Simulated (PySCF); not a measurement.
**InSn (quartet) under other conditions**

One physical setting of the base script is moved in each run, with the edits that it forces.

Method: method and basis as typed in the scripts; program: PySCF 2.14.0.

7 further runs of the same task are left out: 2 for a known fault of the program, 5 that didn't finish.

## (1) Starting geometry

InSn (quartet): 2 atoms, charge 0, spin multiplicity 4.

Bond lengths: In1–Sn2 3.151 Å.

## (2) Base script

Contents of input.py:

```python
from pyscf import gto, scf, mcscf

mol = gto.M(
    atom='In 0 0 0; Sn 0 0 3.151',
    basis='def2-svp',
    ecp={'In': 'def2-svp', 'Sn': 'def2-svp'},
    charge=0,
    spin=3,
    verbose=4,
)
mf = scf.ROHF(mol)
mf.kernel()
mc = mcscf.CASSCF(mf, 6, 5)
mc.kernel()
mc.analyze()
mf.dip_moment()
print('orbital energies (hartree):', mf.mo_energy[..., max(0, mol.nelec[1]-3):mol.nelec[0]+3].round(4))
```

Command:

```
OMP_NUM_THREADS=1 python input.py
```

The log of this run is left out.

It gives: E(SCF) = -402.580608 Eh, 14 cycles, E(CAS) − E(SCF) = -0.02183 Eh, μ = 3.82 D (of the SCF density).

The bond length is a typed value, not an optimised one. The quartet is typed in the script; nothing here shows that it is the ground state.

## (3) Bond 3.246 Å

Variant 1 changes bond length: 3.151 Å → 3.246 Å.

Changes to input.py since step 2:

```diff
@@ -3,3 +3,3 @@
 mol = gto.M(
-    atom='In 0 0 0; Sn 0 0 3.151',
+    atom='In 0 0 0; Sn 0 0 3.246',
     basis='def2-svp',
```

Command:

```
OMP_NUM_THREADS=1 python input.py
```

Output:

```text
PySCF version 2.14.0

[INPUT] verbose = 4
[INPUT] num. atoms = 2
[INPUT] num. electrons = 43
[INPUT] charge = 0
[INPUT] spin (= nelec alpha-beta = 2S) = 3
[INPUT] symmetry False subgroup None
[INPUT] Mole.unit = angstrom
[INPUT] Symbol           X                Y                Z      unit          X                Y                Z       unit  Magmom
[INPUT]  1 In     0.000000000000   0.000000000000   0.000000000000 AA    0.000000000000   0.000000000000   0.000000000000 Bohr   0.0
[INPUT]  2 Sn     0.000000000000   0.000000000000   3.246000000000 AA    0.000000000000   0.000000000000   6.134051000338 Bohr   0.0

nuclear repulsion = 75.3172740126433
number of shells = 20
number of NR pGTOs = 122
number of NR cGTOs = 52
basis = def2-svp
ecp = {'In': 'def2-svp', 'Sn': 'def2-svp'}

******** <class 'pyscf.scf.rohf.ROHF'> ********
method = ROHF
initial guess = minao
damping factor = 0
level_shift factor = 0
DIIS = <class 'pyscf.scf.diis.CDIIS'>
diis_start_cycle = 1
diis_space = 8
diis_damp = 0
SCF conv_tol = 1e-09
SCF conv_tol_grad = None
SCF max_cycles = 50
direct_scf = True
direct_scf_tol = 1e-13
num. doubly occ = 20  num. singly occ = 3
Set gradient conv threshold to 3.16228e-05
init E= -357.53761206642
  HOMO = -0.874505890177207  LUMO = -0.682249133079194  gap/eV = 5.23157
cycle= 1 E= -401.802233581515  delta_E= -44.3  |g|= 1.66  |ddm|= 9.38

WARN: HOMO 0.134065010525103 >= LUMO 0.022047576121626

cycle= 2 E= -402.360674250963  delta_E= -0.558  |g|= 0.73  |ddm|=  4.1
  HOMO = -0.096234524791714  LUMO = 0.0139669515949145  gap/eV = 2.99873
cycle= 3 E= -402.569104807906  delta_E= -0.208  |g|= 0.0851  |ddm|= 2.04
  HOMO = -0.0799130842271483  LUMO = 0.0136155515878803  gap/eV = 2.54504
cycle= 4 E= -402.576240198966  delta_E= -0.00714  |g|= 0.0301  |ddm|= 0.26
  HOMO = -0.0882725392912361  LUMO = 0.0206101980264331  gap/eV = 2.96285
cycle= 5 E= -402.577618548469  delta_E= -0.00138  |g|= 0.0153  |ddm|= 0.123
  HOMO = -0.0852141312829201  LUMO = 0.0171895907909387  gap/eV = 2.78655
cycle= 6 E= -402.578105782542  delta_E= -0.000487  |g|= 0.00716  |ddm|= 0.0556
  HOMO = -0.0867686133497841  LUMO = 0.0184330262857773  gap/eV = 2.86268
cycle= 7 E= -402.578280448017  delta_E= -0.000175  |g|= 0.00306  |ddm|= 0.0364
  HOMO = -0.0869021446899432  LUMO = 0.0180448647181451  gap/eV = 2.85575
cycle= 8 E= -402.578337966084  delta_E= -5.75e-05  |g|= 0.00129  |ddm|= 0.0232
  HOMO = -0.0866032567299368  LUMO = 0.0180755170972006  gap/eV = 2.84845
cycle= 9 E= -402.578351403137  delta_E= -1.34e-05  |g|= 0.000424  |ddm|= 0.0151
  HOMO = -0.0866848539754401  LUMO = 0.018092080940632  gap/eV = 2.85113
cycle= 10 E= -402.578352427095  delta_E= -1.02e-06  |g|= 0.000134  |ddm|= 0.00358
  HOMO = -0.0866476628087658  LUMO = 0.0180818900872043  gap/eV = 2.84984
cycle= 11 E= -402.578352505515  delta_E= -7.84e-08  |g|= 6.11e-05  |ddm|= 0.000663
  HOMO = -0.0866374114979077  LUMO = 0.0180710744504039  gap/eV = 2.84926
cycle= 12 E= -402.578352528081  delta_E= -2.26e-08  |g|= 2.14e-05  |ddm|= 0.00038
  HOMO = -0.0866304010389588  LUMO = 0.018067981314253  gap/eV = 2.84899
cycle= 13 E= -402.578352530656  delta_E= -2.58e-09  |g|= 3.84e-06  |ddm|= 0.000167
  HOMO = -0.0866293070081968  LUMO = 0.0180671850694886  gap/eV = 2.84894
cycle= 14 E= -402.578352530699  delta_E= -4.32e-11  |g|= 6.31e-07  |ddm|= 2.57e-05
  HOMO = -0.0866293708330719  LUMO = 0.0180671808919773  gap/eV = 2.84894
Extra cycle  E= -402.5783525307  delta_E= -4.55e-13  |g|= 2.15e-07  |ddm|= 1.24e-06
converged SCF energy = -402.5783525307

******** <class 'pyscf.mcscf.mc1step.CASSCF'> ********
CAS (4e+1e, 6o), ncore = 19, nvir = 27
max_cycle_macro = 50
max_cycle_micro = 4
conv_tol = 1e-07
conv_tol_grad = None
orbital rotation max_stepsize = 0.02
orbital rotation threshold for CI restart = 0.01
augmented hessian ah_max_cycle = 30
augmented hessian ah_conv_tol = 1e-12
augmented hessian ah_linear dependence = 1e-14
augmented hessian ah_level shift = 1e-08
augmented hessian ah_start_tol = 2.5
augmented hessian ah_start_cycle = 3
augmented hessian ah_grad_trust_region = 3
kf_trust_region = 3
kf_interval = 4
ci_response_space = 4
ci_grad_trust_region = 3
with_dep4 0
natorb = False
canonicalization = True
sorting_mo_energy = False
ao2mo_level = 2
internal_rotation = False
******** <class 'pyscf.fci.direct_spin1.FCISolver'> ********
max. cycles = 50
conv_tol = 1e-08
davidson only = False
linear dependence = 1e-12
level shift = 0.001
max iter space = 12
nroots = 1
pspace_size = 400
spin = None
CASCI E = -402.587811867028  S^2 = 3.7500000
Set conv_tol_grad to 0.000316228
macro iter   1 ( 21 JK    4 micro), CASSCF E = -402.597505408252  dE = -9.69354122e-03  S^2 = 3.7500000
               |grad[o]|=0.0167  |grad[c]|=0.0143  |ddm|=0.0425  |maxRot[o]|=0.312
macro iter   2 ( 21 JK    4 micro), CASSCF E = -402.599885727778  dE = -2.38031953e-03  S^2 = 3.7500000
               |grad[o]|=0.0113  |grad[c]|=0.00465  |ddm|=0.0289  |maxRot[o]|=0.159
macro iter   3 ( 12 JK    4 micro), CASSCF E = -402.600012786067  dE = -1.27058289e-04  S^2 = 3.7500000
               |grad[o]|=0.00353  |grad[c]|=0.00054  |ddm|=0.0115  |maxRot[o]|=0.0408
macro iter   4 (  7 JK    2 micro), CASSCF E = -402.600016020021  dE = -3.23395443e-06  S^2 = 3.7500000
               |grad[o]|=0.000548  |grad[c]|=5.86e-05  |ddm|=0.000911  |maxRot[o]|=0.0076
macro iter   5 (  3 JK    1 micro), CASSCF E = -402.600016033542  dE = -1.35208893e-08  S^2 = 3.7500000
               |grad[o]|=5.04e-05  |grad[c]|=3.13e-05  |ddm|=0.000183  |maxRot[o]|=0.000259
1-step CASSCF converged in   5 macro ( 64 JK  15 micro) steps
CASSCF canonicalization
Density matrix diagonal elements [1.92698487 0.9997651  0.99847238 0.99847238 0.03815263 0.03815263]
CASSCF energy = -402.600016033542
CASCI E = -402.600016033542  E(CI) = -3.60535108079921  S^2 = 3.7500000
Natural occ [1.92701556 0.99973442 0.9988033  0.9988033  0.03782171 0.03782171]
Natural orbital (expansion on meta-Lowdin AOs) in CAS space
               #1        #2        #3        #4        #5
0 In 4s          0.02342   0.00189   0.00000  -0.00000  -0.00000
0 In 5s         -0.97755  -0.00729  -0.00000  -0.00000  -0.00000
0 In 6s         -0.06817   0.02817   0.00000  -0.00000  -0.00000
0 In 7s         -0.04335  -0.02855  -0.00000   0.00000   0.00000
0 In 4px         0.01084  -0.01868  -0.00000   0.00000   0.00000
0 In 4py        -0.00000   0.00000  -0.03348   0.00076  -0.00457
0 In 4pz        -0.00000   0.00000   0.00076   0.03348   0.10629
0 In 5px         0.01538   0.14873   0.00000  -0.00000   0.00000
0 In 5py        -0.00000  -0.00000   0.01416  -0.00032   0.00180
0 In 5pz         0.00000  -0.00000  -0.00032  -0.01416  -0.04188
0 In 6px         0.01710   0.12887   0.00000  -0.00000  -0.00000
0 In 6py        -0.00000   0.00000  -0.33201   0.00749  -0.03766
0 In 6pz        -0.00000  -0.00000   0.00749   0.33201   0.87584
0 In 7px         0.05641   0.60666   0.00000  -0.00000   0.00000
0 In 7py         0.00000   0.00000  -0.10797   0.00244   0.01408
0 In 7pz         0.00000  -0.00000   0.00244   0.10797  -0.32739
0 In 4dxy       -0.00000  -0.00000  -0.00138  -0.06113   0.07857
0 In 4dyz        0.05311  -0.06247  -0.00000   0.00000   0.00000
0 In 4dz^2      -0.00000   0.00000  -0.06113   0.00138   0.00338
0 In 4dxz       -0.00000  -0.00000  -0.00000  -0.00000  -0.00000
0 In 4dx2-y2     0.00000   0.00000  -0.00000  -0.00000  -0.00000
0 In 5dxy       -0.00000   0.00000   0.00137   0.06072  -0.17457
0 In 5dyz        0.02044   0.07942   0.00000  -0.00000  -0.00000
0 In 5dz^2       0.00000   0.00000  -0.06072   0.00137   0.00751
0 In 5dxz        0.00000   0.00000   0.00000   0.00000  -0.00000
0 In 5dx2-y2    -0.00000   0.00000   0.00000  -0.00000   0.00000
1 Sn 4s         -0.00205   0.00430   0.00000  -0.00000   0.00000
1 Sn 5s          0.15196  -0.09691  -0.00000  -0.00000   0.00000
1 Sn 6s          0.01869   0.02125   0.00000  -0.00000  -0.00000
1 Sn 7s         -0.03207  -0.01073   0.00000   0.00000  -0.00000
1 Sn 4px         0.04422  -0.00950  -0.00000   0.00000  -0.00000
1 Sn 4py         0.00000  -0.00000   0.09341  -0.00211  -0.00081
1 Sn 4pz        -0.00000   0.00000   0.00211   0.09341  -0.01874
1 Sn 5px         0.01705  -0.16610  -0.00000   0.00000   0.00000
1 Sn 5py        -0.00000   0.00000  -0.03889   0.00088   0.00027
1 Sn 5pz         0.00000  -0.00000  -0.00088  -0.03889   0.00632
1 Sn 6px        -0.02597   0.14271   0.00000  -0.00000   0.00000
1 Sn 6py         0.00000   0.00000  -0.92486   0.02087   0.01139
1 Sn 6pz        -0.00000  -0.00000  -0.02087  -0.92486   0.26497
1 Sn 7px        -0.02854   0.71995   0.00000  -0.00000  -0.00000
1 Sn 7py         0.00000   0.00000  -0.04140   0.00093  -0.00244
1 Sn 7pz         0.00000  -0.00000   0.00093   0.04140   0.05674
1 Sn 4dxy       -0.00000  -0.00000   0.00053   0.02350   0.01876
1 Sn 4dyz        0.04506  -0.04535  -0.00000   0.00000  -0.00000
1 Sn 4dz^2       0.00000   0.00000  -0.02350   0.00053  -0.00081
1 Sn 4dxz        0.00000  -0.00000   0.00000  -0.00000   0.00000
1 Sn 4dx2-y2    -0.00000  -0.00000  -0.00000  -0.00000   0.00000
1 Sn 5dxy       -0.00000   0.00000   0.00071   0.03153   0.00271
1 Sn 5dyz        0.00466   0.05101   0.00000  -0.00000  -0.00000
1 Sn 5dz^2      -0.00000   0.00000  -0.03153   0.00071  -0.00012
1 Sn 5dxz        0.00000   0.00000  -0.00000   0.00000  -0.00000
1 Sn 5dx2-y2     0.00000   0.00000   0.00000   0.00000   0.00000
               #6
0 In 4s         -0.00000
0 In 5s          0.00000
0 In 6s         -0.00000
0 In 7s          0.00000
0 In 4px         0.00000
0 In 4py        -0.10629
0 In 4pz        -0.00457
0 In 5px         0.00000
0 In 5py         0.04188
0 In 5pz         0.00180
0 In 6px         0.00000
0 In 6py        -0.87584
0 In 6pz        -0.03766
0 In 7px         0.00000
0 In 7py         0.32739
0 In 7pz         0.01408
0 In 4dxy       -0.00338
0 In 4dyz        0.00000
0 In 4dz^2       0.07857
0 In 4dxz       -0.00000
0 In 4dx2-y2     0.00000
0 In 5dxy        0.00751
0 In 5dyz       -0.00000
0 In 5dz^2       0.17457
0 In 5dxz       -0.00000
0 In 5dx2-y2     0.00000
1 Sn 4s          0.00000
1 Sn 5s         -0.00000
1 Sn 6s          0.00000
1 Sn 7s         -0.00000
1 Sn 4px        -0.00000
1 Sn 4py        -0.01874
1 Sn 4pz         0.00081
1 Sn 5px         0.00000
1 Sn 5py         0.00632
1 Sn 5pz        -0.00027
1 Sn 6px        -0.00000
1 Sn 6py         0.26497
1 Sn 6pz        -0.01139
1 Sn 7px        -0.00000
1 Sn 7py        -0.05674
1 Sn 7pz        -0.00244
1 Sn 4dxy       -0.00081
1 Sn 4dyz       -0.00000
1 Sn 4dz^2      -0.01876
1 Sn 4dxz       -0.00000
1 Sn 4dx2-y2    -0.00000
1 Sn 5dxy       -0.00012
1 Sn 5dyz        0.00000
1 Sn 5dz^2      -0.00271
1 Sn 5dxz        0.00000
1 Sn 5dx2-y2     0.00000
<mo_coeff-mcscf|mo_coeff-hf>  1      1        0.99999997
<mo_coeff-mcscf|mo_coeff-hf>  2      2        0.99999987
<mo_coeff-mcscf|mo_coeff-hf>  3      3        0.99999991
<mo_coeff-mcscf|mo_coeff-hf>  4      4        0.55006588
<mo_coeff-mcscf|mo_coeff-hf>  4      5        0.83512126
<mo_coeff-mcscf|mo_coeff-hf>  5      4        0.83512126
<mo_coeff-mcscf|mo_coeff-hf>  5      5       -0.55006588
<mo_coeff-mcscf|mo_coeff-hf>  6      7        0.99494054
<mo_coeff-mcscf|mo_coeff-hf>  7      6        0.99494054
<mo_coeff-mcscf|mo_coeff-hf>  8      8        0.99999937
<mo_coeff-mcscf|mo_coeff-hf>  9      9        0.99999974
<mo_coeff-mcscf|mo_coeff-hf>  10     10       0.95940703
<mo_coeff-mcscf|mo_coeff-hf>  11     11       0.95940703
<mo_coeff-mcscf|mo_coeff-hf>  12     12      -0.46005781
<mo_coeff-mcscf|mo_coeff-hf>  12     13       0.88788896
<mo_coeff-mcscf|mo_coeff-hf>  13     12       0.88788896
<mo_coeff-mcscf|mo_coeff-hf>  13     13       0.46005781
<mo_coeff-mcscf|mo_coeff-hf>  14     14       0.99977246
<mo_coeff-mcscf|mo_coeff-hf>  15     15       0.99977246
<mo_coeff-mcscf|mo_coeff-hf>  16     16       0.94524598
<mo_coeff-mcscf|mo_coeff-hf>  17     17       0.94524598
<mo_coeff-mcscf|mo_coeff-hf>  18     18       0.99783700
<mo_coeff-mcscf|mo_coeff-hf>  19     19       0.93509368
<mo_coeff-mcscf|mo_coeff-hf>  20     20       0.93314222
<mo_coeff-mcscf|mo_coeff-hf>  21     21       0.99967644
<mo_coeff-mcscf|mo_coeff-hf>  22     22       0.99999417
<mo_coeff-mcscf|mo_coeff-hf>  23     23       0.99999417
<mo_coeff-mcscf|mo_coeff-hf>  24     24       0.86525737
<mo_coeff-mcscf|mo_coeff-hf>  24     30       0.42547549
<mo_coeff-mcscf|mo_coeff-hf>  25     25       0.86525737
<mo_coeff-mcscf|mo_coeff-hf>  25     29       0.42547549
<mo_coeff-mcscf|mo_coeff-hf>  26     26       0.99971142
<mo_coeff-mcscf|mo_coeff-hf>  27     24      -0.44902221
<mo_coeff-mcscf|mo_coeff-hf>  27     30       0.86716004
<mo_coeff-mcscf|mo_coeff-hf>  28     25      -0.44902221
<mo_coeff-mcscf|mo_coeff-hf>  28     29       0.86716004
<mo_coeff-mcscf|mo_coeff-hf>  29     27       0.99774954
<mo_coeff-mcscf|mo_coeff-hf>  30     28       0.99771525
<mo_coeff-mcscf|mo_coeff-hf>  31     31       0.99994853
<mo_coeff-mcscf|mo_coeff-hf>  32     32       0.98657429
<mo_coeff-mcscf|mo_coeff-hf>  33     33       0.98657429
<mo_coeff-mcscf|mo_coeff-hf>  34     34       0.99996487
<mo_coeff-mcscf|mo_coeff-hf>  35     35      -0.43690202
<mo_coeff-mcscf|mo_coeff-hf>  35     36       0.87039209
<mo_coeff-mcscf|mo_coeff-hf>  36     35       0.87039209
<mo_coeff-mcscf|mo_coeff-hf>  36     36       0.43690202
<mo_coeff-mcscf|mo_coeff-hf>  37     38       0.97095013
<mo_coeff-mcscf|mo_coeff-hf>  38     37       0.97095013
<mo_coeff-mcscf|mo_coeff-hf>  39     40       0.99217871
<mo_coeff-mcscf|mo_coeff-hf>  40     39       0.99217871
<mo_coeff-mcscf|mo_coeff-hf>  41     41       0.99996216
<mo_coeff-mcscf|mo_coeff-hf>  42     42       0.89768951
<mo_coeff-mcscf|mo_coeff-hf>  42     43      -0.43543393
<mo_coeff-mcscf|mo_coeff-hf>  43     42       0.43543393
<mo_coeff-mcscf|mo_coeff-hf>  43     43       0.89768951
<mo_coeff-mcscf|mo_coeff-hf>  44     44       0.99998564
<mo_coeff-mcscf|mo_coeff-hf>  45     45       0.88758708
<mo_coeff-mcscf|mo_coeff-hf>  45     46      -0.46063995
<mo_coeff-mcscf|mo_coeff-hf>  46     45       0.46063995
<mo_coeff-mcscf|mo_coeff-hf>  46     46       0.88758708
<mo_coeff-mcscf|mo_coeff-hf>  47     47       1.00000000
<mo_coeff-mcscf|mo_coeff-hf>  48     48       0.86826422
<mo_coeff-mcscf|mo_coeff-hf>  48     49       0.49609408
<mo_coeff-mcscf|mo_coeff-hf>  49     48      -0.49609408
<mo_coeff-mcscf|mo_coeff-hf>  49     49       0.86826422
<mo_coeff-mcscf|mo_coeff-hf>  50     50       1.00000000
<mo_coeff-mcscf|mo_coeff-hf>  51     51       1.00000000
<mo_coeff-mcscf|mo_coeff-hf>  52     52       1.00000000
** Largest CI components **
  [alpha occ-orbitals] [beta occ-orbitals]            CI coefficient
  [0 1 2 3]            [0]                             0.978725445393
  [1 2 3 4]            [4]                             0.121316818364
  [1 2 3 5]            [5]                             0.121316818364
 ** Mulliken pop on meta-lowdin orthogonal AOs  **
 ** Mulliken pop  **
pop of  0 In 4s           1.81773
pop of  0 In 5s           1.90035
pop of  0 In 6s           0.08815
pop of  0 In 7s           0.11087
pop of  0 In 4px          0.01979
pop of  0 In 4py          0.35210
pop of  0 In 4pz          0.35210
pop of  0 In 5px          1.84380
pop of  0 In 5py          1.64959
pop of  0 In 5pz          1.64959
pop of  0 In 6px          0.12579
pop of  0 In 6py          0.14141
pop of  0 In 6pz          0.14141
pop of  0 In 7px          0.45563
pop of  0 In 7py          0.01652
pop of  0 In 7pz          0.01652
pop of  0 In 4dxy         1.74420
pop of  0 In 4dyz         1.75077
pop of  0 In 4dz^2        1.74420
pop of  0 In 4dxz         1.74066
pop of  0 In 4dx2-y2      1.99922
pop of  0 In 5dxy         0.25969
pop of  0 In 5dyz         0.24344
pop of  0 In 5dz^2        0.25969
pop of  0 In 5dxz         0.25934
pop of  0 In 5dx2-y2      0.00078
pop of  1 Sn 4s           1.79155
pop of  1 Sn 5s           1.96085
pop of  1 Sn 6s           0.08321
pop of  1 Sn 7s           0.14848
pop of  1 Sn 4px          0.02912
pop of  1 Sn 4py          0.40123
pop of  1 Sn 4pz          0.40123
pop of  1 Sn 5px          1.79927
pop of  1 Sn 5py          1.60875
pop of  1 Sn 5pz          1.60875
pop of  1 Sn 6px          0.16341
pop of  1 Sn 6py          0.86047
pop of  1 Sn 6pz          0.86047
pop of  1 Sn 7px          0.60060
pop of  1 Sn 7py          0.00387
pop of  1 Sn 7pz          0.00387
pop of  1 Sn 4dxy         1.75983
pop of  1 Sn 4dyz         1.76522
pop of  1 Sn 4dz^2        1.75983
pop of  1 Sn 4dxz         1.75994
pop of  1 Sn 4dx2-y2      1.99889
pop of  1 Sn 5dxy         0.23897
pop of  1 Sn 5dyz         0.22872
pop of  1 Sn 5dz^2        0.23897
pop of  1 Sn 5dxz         0.24006
pop of  1 Sn 5dx2-y2      0.00111
 ** Mulliken atomic charges  **
charge of    0In =      0.31669
charge of    1Sn =     -0.31669
Mulliken spin population analysis on meta-Lowdin AOs:
 ** Mulliken pop on meta-lowdin orthogonal AOs  **
 ** Mulliken pop  **
pop of  0 In 4s           0.00001
pop of  0 In 5s           0.00860
pop of  0 In 6s           0.00092
pop of  0 In 7s           0.00076
pop of  0 In 4px          0.00036
pop of  0 In 4py          0.00109
pop of  0 In 4pz          0.00109
pop of  0 In 5px          0.02181
pop of  0 In 5py          0.00020
pop of  0 In 5pz          0.00020
pop of  0 In 6px          0.01635
pop of  0 In 6py          0.10713
pop of  0 In 6pz          0.10713
pop of  0 In 7px          0.36295
pop of  0 In 7py          0.01286
pop of  0 In 7pz          0.01286
pop of  0 In 4dxy         0.00385
pop of  0 In 4dyz         0.00406
pop of  0 In 4dz^2        0.00385
pop of  0 In 4dxz         0.00000
pop of  0 In 4dx2-y2      0.00000
pop of  0 In 5dxy         0.00404
pop of  0 In 5dyz         0.00617
pop of  0 In 5dz^2        0.00404
pop of  0 In 5dxz         0.00000
pop of  0 In 5dx2-y2      0.00000
pop of  1 Sn 4s           0.00002
pop of  1 Sn 5s           0.01024
pop of  1 Sn 6s           0.00043
pop of  1 Sn 7s           0.00011
pop of  1 Sn 4px          0.00013
pop of  1 Sn 4py          0.00873
pop of  1 Sn 4pz          0.00873
pop of  1 Sn 5px          0.02748
pop of  1 Sn 5py          0.00151
pop of  1 Sn 5pz          0.00151
pop of  1 Sn 6px          0.02036
pop of  1 Sn 6py          0.85738
pop of  1 Sn 6pz          0.85738
pop of  1 Sn 7px          0.51453
pop of  1 Sn 7py          0.00167
pop of  1 Sn 7pz          0.00167
pop of  1 Sn 4dxy         0.00054
pop of  1 Sn 4dyz         0.00216
pop of  1 Sn 4dz^2        0.00054
pop of  1 Sn 4dxz        -0.00000
pop of  1 Sn 4dx2-y2      0.00000
pop of  1 Sn 5dxy         0.00099
pop of  1 Sn 5dyz         0.00257
pop of  1 Sn 5dz^2        0.00099
pop of  1 Sn 5dxz        -0.00000
pop of  1 Sn 5dx2-y2      0.00000
 ** Mulliken atomic charges  **
charge of    0In =     20.31966
charge of    1Sn =     19.68034
spop of 0 In 4s         0.00001
spop of 0 In 5s         0.00860
spop of 0 In 6s         0.00092
spop of 0 In 7s         0.00076
spop of 0 In 4px        0.00036
spop of 0 In 4py        0.00109
spop of 0 In 4pz        0.00109
spop of 0 In 5px        0.02181
spop of 0 In 5py        0.00020
spop of 0 In 5pz        0.00020
spop of 0 In 6px        0.01635
spop of 0 In 6py        0.10713
spop of 0 In 6pz        0.10713
spop of 0 In 7px        0.36295
spop of 0 In 7py        0.01286
spop of 0 In 7pz        0.01286
spop of 0 In 4dxy       0.00385
spop of 0 In 4dyz       0.00406
spop of 0 In 4dz^2      0.00385
spop of 0 In 4dxz       0.00000
spop of 0 In 4dx2-y2    0.00000
spop of 0 In 5dxy       0.00404
spop of 0 In 5dyz       0.00617
spop of 0 In 5dz^2      0.00404
spop of 0 In 5dxz       0.00000
spop of 0 In 5dx2-y2    0.00000
spop of 1 Sn 4s         0.00002
spop of 1 Sn 5s         0.01024
spop of 1 Sn 6s         0.00043
spop of 1 Sn 7s         0.00011
spop of 1 Sn 4px        0.00013
spop of 1 Sn 4py        0.00873
spop of 1 Sn 4pz        0.00873
spop of 1 Sn 5px        0.02748
spop of 1 Sn 5py        0.00151
spop of 1 Sn 5pz        0.00151
spop of 1 Sn 6px        0.02036
spop of 1 Sn 6py        0.85738
spop of 1 Sn 6pz        0.85738
spop of 1 Sn 7px        0.51453
spop of 1 Sn 7py        0.00167
spop of 1 Sn 7pz        0.00167
spop of 1 Sn 4dxy       0.00054
spop of 1 Sn 4dyz       0.00216
spop of 1 Sn 4dz^2      0.00054
spop of 1 Sn 4dxz      -0.00000
spop of 1 Sn 4dx2-y2    0.00000
spop of 1 Sn 5dxy       0.00099
spop of 1 Sn 5dyz       0.00257
spop of 1 Sn 5dz^2      0.00099
spop of 1 Sn 5dxz      -0.00000
spop of 1 Sn 5dx2-y2    0.00000
Mulliken atomic spins:
spin of  0In =      0.68034
spin of  1Sn =      2.31966
Dipole moment(X, Y, Z, Debye):  0.00000, -0.00000, -4.22435
orbital energies (hartree): [-1.045  -0.5056 -0.4052 -0.1161 -0.0866 -0.0866  0.0181  0.0181  0.0862]
```

Run time: 3.2 s. Hardware: 1 thread of Arm Neoverse V2, shared host.

This run: E(SCF) = -402.578353 Eh (+0.0614 eV from the base), 14 cycles, E(CAS) − E(SCF) = -0.02166 Eh, μ = 4.22 D (of the SCF density).

Natural occupations of the active orbitals: 1.93, 1.00, 1.00, 1.00, 0.04, 0.04. All lie within 0.1 of a whole number.

[end of part 1 of 4]
